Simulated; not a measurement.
# Li3Cr: a trial structure relaxed, part 3 of 3

Aim: relax Li3Cr from this start, BiF3 (D0_3) type (Fm-3m, No. 225), and see where it ends.

DFT PBE, scalar-relativistic, plane waves, PAW.

**5. Changed: dispersion d3bj**

input.yaml

```yaml
crystal:
  lattice:
    - [0.0, 3.3289426827, 3.3289426827]
    - [3.3289426827, 0.0, 3.3289426827]
    - [3.3289426827, 3.3289426827, 0.0]
  atoms:
    - { symbol: Li, position: [0.5, 0.5, 0.5] }
    - { symbol: Li, position: [0.25, 0.25, 0.25] }
    - { symbol: Li, position: [0.75, 0.75, 0.75] }
    - { symbol: Cr, position: [0.0, 0.0, 0.0], spin: 4.45 }
basis:
  ecutwfc: 420
kpoints:
  mp_grid: { grid: [12, 12, 12] }
hamiltonian:
  xc: pbe
  dispersion: d3bj
scf:
  occupations: { method: gaussian, width: 0.1 }
output:
  forces: true
  eigenvalues: true
  stress: true
magnetization:
  spin_polarized: true
```

On the command line:

```
> dft run input.yaml --threads 1 --pin off --max-ram 2560MiB --backend cpu --events-out ev --progress --plain --runs-dir out
```

What it wrote:

```text
Warning: RAYON_NUM_THREADS=1 ignored (pool sized by the plan → 1); use --threads N
Engine: dft, aarch64-unknown-linux-gnu
Pseudopotentials: kind: paw
Pseudopotential: Li, paw, valence charge 3, recommended cutoff 420 eV (normal), Li.paw
Pseudopotential: Cr, paw, valence charge 14, recommended cutoff 420 eV (normal), Cr.paw
Functional definition: PBE
  parameter kappa = 0.804
  parameter beta = 0.06672455060314922
  exchange = pbe_x(kappa = kappa, mu = beta*pi^2/3)
  correlation = pbe_c(beta = beta)
Crystal: 4 atoms, lattice volume = 73.782 Å³
Basis set: ecut = 420 eV, 1459 PW (Γ), exchange–correlation on 64×64×64 points (8 copies of the dense FFT grid, shifted against one another)
Bands: 18, of which v1, the nominal top of the filled ones, is band 12 counted from 1 (11 counted from 0)
Symmetry: 48 space group operations
Space group: Fm-3m (ITA 225), of the structure as read, at distance tolerance 4.2e-5 Å
Magnetic group: BNS 225.116 (UNI 1618), of the structure as read, at distance tolerance 4.2e-5 Å
k-points: 72 of 1728
Non-local potential: Li, projectors of the file, l = 0: 3, l = 1: 2, l = 2: 1
Non-local potential: Cr, projectors of the file, l = 0: 3, l = 1: 2, l = 2: 3, l = 3: 1
PAW form: soft (Blöchl's): semilocal exchange-correlation on the pseudo side does not see the compensation charge
PAW one-centre angular grid: Li, 110 points (default); XC on 64 Gauss nodes
PAW one-centre angular grid: Cr, 590 points (default); XC on 64 Gauss nodes
Initial density: superposition of atomic densities (chi_scale 0.1, normalization cell, long waves kept (reshape's long-wave potential 0.00 eV rms))
Starting moments: Σ|m| = 4.45 μB on 1 of 4 sites
Initial wavefunctions: pseudopotential atomic-orbital guess
Functional: x = pbe(κ = 0.804, μ = 0.2195149727645171), c = pbe(β = 0.06672455060314922)
SCF iter   1: F=—  HF=-3991.302149 eV  |F-HF|=—  |Δ(HF+E_count)|=         —  Δρ=5.91e-2 (↑5.91e-2 ↓1.76e-2)  dr2=6.66e0  dr2_m=3.11e-1  M=4.257 μB ∫|m|=4.260 μB  β_m=0.30  ethr=3.10e-3  ⟨swp⟩=3.4  Hψ=10071  notcnv=0
Mixer restart at iter 1: flushing history
preconditioner: auto → Kerker (q_TF=auto, 2.247 Å⁻¹)  [metal: Δε(μ)=0.014 eV  Ē_g=4.229 eV  σ=0.100 eV  W_gap=0.08  n_scr=14 (ndim 8)  ℏωp=13.0 eV  f_vac=0.000  D(μ)=2.45/eV (n_scr^D=14)]
spin=Collinear: Kerker preconditioning applied to the charge; magnetization (m = ρ↑ − ρ↓) channel mixes plain (no charge-response kernel on spin).
SCF iter   2: F=—  HF=-3991.171388 eV  |F-HF|=—  |Δ(HF+E_count)|=   1.31e-1  Δρ=1.55e-2 (↑1.09e-2 ↓1.55e-2)  dr2=1.05e0  dr2_m=1.61e-2  M=4.580 μB ∫|m|=4.584 μB  β_m=0.34  ethr=3.10e-3  ⟨swp⟩=2.2  Hψ=5639  notcnv=0  defer=167
SCF iter   3: F=—  HF=-3991.057870 eV  |F-HF|=—  |Δ(HF+E_count)|=   1.14e-1  Δρ=1.17e-2 (↑1.17e-2 ↓1.11e-2)  dr2=2.42e-1  dr2_m=5.34e-2  M=4.673 μB ∫|m|=4.683 μB  β_m=0.67  ethr=3.10e-3  ⟨swp⟩=2.0  Hψ=3905  notcnv=0  defer=164
SCF iter   4: F=—  HF=-3990.966632 eV  |F-HF|=—  |Δ(HF+E_count)|=   9.12e-2  Δρ=7.64e-3 (↑7.64e-3 ↓1.26e-3)  dr2=4.35e-2  dr2_m=9.43e-3  M=4.739 μB ∫|m|=4.774 μB  β_m=0.84  ethr=1.05e-3  ⟨swp⟩=2.1  Hψ=4057  notcnv=0  defer=164
SCF iter   5: F=—  HF=-3990.981954 eV  |F-HF|=—  |Δ(HF+E_count)|=   1.53e-2  Δρ=3.69e-4 (↑1.97e-4 ↓3.69e-4)  dr2=2.12e-4  dr2_m=2.91e-5  M=4.706 μB ∫|m|=4.747 μB  β_m=0.89  ethr=1.89e-4  ⟨swp⟩=2.0  Hψ=4503  notcnv=0  defer=164
SCF iter   6: F=—  HF=-3990.982192 eV  |F-HF|=—  |Δ(HF+E_count)|=   2.38e-4  Δρ=1.30e-4 (↑1.16e-4 ↓1.30e-4)  dr2=3.16e-5  dr2_m=3.39e-6  M=4.704 μB ∫|m|=4.750 μB  β_m=0.95  ethr=9.23e-7  ⟨swp⟩=2.3  Hψ=3665  notcnv=0  defer=164
SCF iter   7: F=—  HF=-3990.982233 eV  |F-HF|=—  |Δ(HF+E_count)|=   4.12e-5  Δρ=4.23e-5 (↑4.23e-5 ↓2.19e-5)  dr2=2.91e-6  dr2_m=1.66e-7  M=4.703 μB ∫|m|=4.751 μB  β_m=0.97  ethr=1.37e-7  ⟨swp⟩=2.0  Hψ=3258  notcnv=0  defer=164
SCF iter   8: F=—  HF=-3990.982234 eV  |F-HF|=—  |Δ(HF+E_count)|=   9.16e-7  Δρ=2.11e-5 (↑2.11e-5 ↓4.78e-6)  dr2=5.09e-7  dr2_m=6.53e-8  M=4.702 μB ∫|m|=4.751 μB  β_m=0.99  ethr=1.26e-8  ⟨swp⟩=2.2  Hψ=3416  notcnv=0  defer=164
SCF iter   9: F=—  HF=-3990.982234 eV  |F-HF|=—  |Δ(HF+E_count)|=   6.17e-8  Δρ=3.74e-6 (↑3.74e-6 ↓1.60e-6)  dr2=2.22e-8  dr2_m=2.72e-9  M=4.702 μB ∫|m|=4.751 μB  β_m=0.99  ethr=2.21e-9  ⟨swp⟩=1.9  Hψ=3164  notcnv=0  defer=164
SCF iter  10: F=-3990.982234 eV  HF=-3990.982234 eV  |F-HF|=4.32e-9  |Δ(HF+E_count)|=  4.26e-10  Δρ=1.87e-6 (↑1.87e-6 ↓5.16e-7)  dr2=4.94e-9  dr2_m=3.56e-10  M=4.702 μB ∫|m|=4.751 μB  ethr=9.65e-11  ⟨swp⟩=4.7  Hψ=8758  notcnv=0
SCF 1 converged in 10 iterations: F = -3990.982234 eV  dr2 = 4.94e-9
the search or the solves at the SCF's close seem to have found levels that the self-consistency loop had missed (the run counts 1). By its estimate they hold under 1e-12 electrons; where the run keeps them, the occupations were computed again with them
SCF converged after 10 iterations
Magnetization: 4.7020 μB (13.8510 up, 9.1490 down)
Absolute magnetization: 4.7510 μB (∫|ρ↑−ρ↓|, with the PAW one-centre terms)
Spin contamination: 0.1380 ħ² per cell (⟨S²⟩ above its minimum at these occupations)
Per-site moments (μB) at R_I (Å): [(-0.016259176714068114, 1.1892164340212144), (0.04975065154531123, 1.1892164340212146), (0.04975065154531088, 1.1892164340212141), (4.057787180890563, 1.1892164340212141)]
Free energy (F): -3990.982234 eV
Harris-Foulkes:  -3990.982234 eV  (|F-HF|=4.32e-9)
Internal energy: -3990.973633 eV  (E = F + TS)
E sigma→0 (E₀):  -3990.977934 eV
Entropy (-TS):   -0.008601 eV (-2.150 meV/atom)
Fermi energy:    3.754881 eV
--- Per-component energies (eV) ---
  E_band       = -595.825615
  E_kinetic    = 405.224979
  E_local      = -2608.855785  (includes V_loc(G=0)·N_el)
  E_nonlocal   = -12.080244
  E_hartree    = 1060.291140
  E_xc         = -167.086277
  E_vxc        = -213.186746  (∫ρ·V_xc dr)
  E_paw        = -1264.879386  (= ΣΔE_a)
  E_vpaw       = -287.514487  (= ΣTr[D̂ρ^β])
  E_aug_tail   = 0.000431  (compensation charges beyond the density's cutoff)
  E_ewald      = -1402.758906
  E_disp       = -0.829584  (pairwise vdW)
  E_smearing   = -0.008601  (= −TS)
  E_closure    = 0.000000  (closes the sum)
  Σ components = -3990.982234   (vs F -3990.982234, Δ=0.00e0)
--- Forces (eV/Å), atoms counted from 1 ---
  atom   1  Li     0.00000000     0.00000000    -0.00000000
  atom   2  Li     0.00000000     0.00000000    -0.00000000
  atom   3  Li     0.00000000     0.00000000    -0.00000000
  atom   4  Cr    -0.00000000     0.00000000     0.00000000
  max |Σ_I F_I| component: 5.78e-18 eV/Å
--- Stress (GPa, compression-positive) ---
       -1.805619       0.000000       0.000000
       -0.000000      -1.805619      -0.000000
       -0.000000      -0.000000      -1.805619
  P = ⅓ Tr σ = -1.8056 GPa (-18.056 kbar)
--- Band table (eV; the first three rows and the last of 144) ---
  k-point 0 ↑: bands = ["-68.7221", "-42.3410", "-42.2158", "-42.2108", "-40.1127", "-40.1127", "-40.1127", "-0.9566", "2.2285", "2.2285", "2.2285", "2.6417", "2.6417", "7.3455", "7.3455", "7.3455", "8.4787", "8.4787"]
  k-point 1 ↑: bands = ["-68.7221", "-42.3409", "-42.2158", "-42.2110", "-40.1127", "-40.1127", "-40.1127", "-0.8992", "2.2199", "2.2411", "2.2411", "2.6317", "2.6317", "6.5949", "7.1866", "7.1866", "8.7554", "8.7554"]
  k-point 2 ↑: bands = ["-68.7221", "-42.3406", "-42.2158", "-42.2113", "-40.1127", "-40.1127", "-40.1127", "-0.7289", "2.1940", "2.2701", "2.2701", "2.6124", "2.6124", "5.4931", "6.9154", "6.9154", "8.9079", "8.9079"]
  k-point 71 ↓: bands = ["-64.7230", "-42.3661", "-42.2103", "-42.2103", "-36.1606", "-36.1606", "-36.1605", "2.5833", "2.8646", "3.2001", "3.2001", "5.8895", "5.8895", "6.0139", "6.1907", "6.6924", "10.1161", "10.7345"]
```

It took 17 s on 1 thread of Arm Neoverse V1, shared host; peak memory 0.43 GiB.

| run | ending | energy change | pressure (GPa) | gap (eV) | abs. moment (μB) | force (eV/Å) | cycles | time |
| --- | --- | --- | --- | --- | --- | --- | --- | --- |
| step 4 | converged | 0 | 0.0 | 0.00 | 4.75 | 0.00 | - | 48 s |
| variant | converged | -207.4 meV/atom (offset of the dispersion model) | -1.8 | 0.00 | 4.75 | 0.00 | 10 | 17 s |

Changing the dispersion term moves the energy by -207.4 meV/atom, and the pressure goes from 0.0 to -1.8 GPa. The dispersion term adds attraction between atoms and pulls the pressure down.

**6. Results**

The summary covers parts 1 to 3. Changes of volume or cell count from the first structure of part 1.

Formation energies count from the elements, computed with the same settings in runs not shown here.

| quantity | value |
| --- | --- |
| cell (conventional) | a = 6.658 Å, b = 6.658 Å, c = 6.658 Å, α = 90.00°, β = 90.00°, γ = 90.00° |
| space group | Fm-3m (No. 225) |
| volume | 18.45 Å³/atom |
| gap on the mesh | none (metal) |
| formation energy from the elements | +0.415 eV/atom |
| largest moment | 4.06 μB |

In words: The space group stayed Fm-3m, and from the first guess the volume went from 13.73 to 18.45 Å³/atom. The formation energy of +0.42 eV/atom is positive, so the elements lie lower than this structure; another structure of the compound can lie lower.
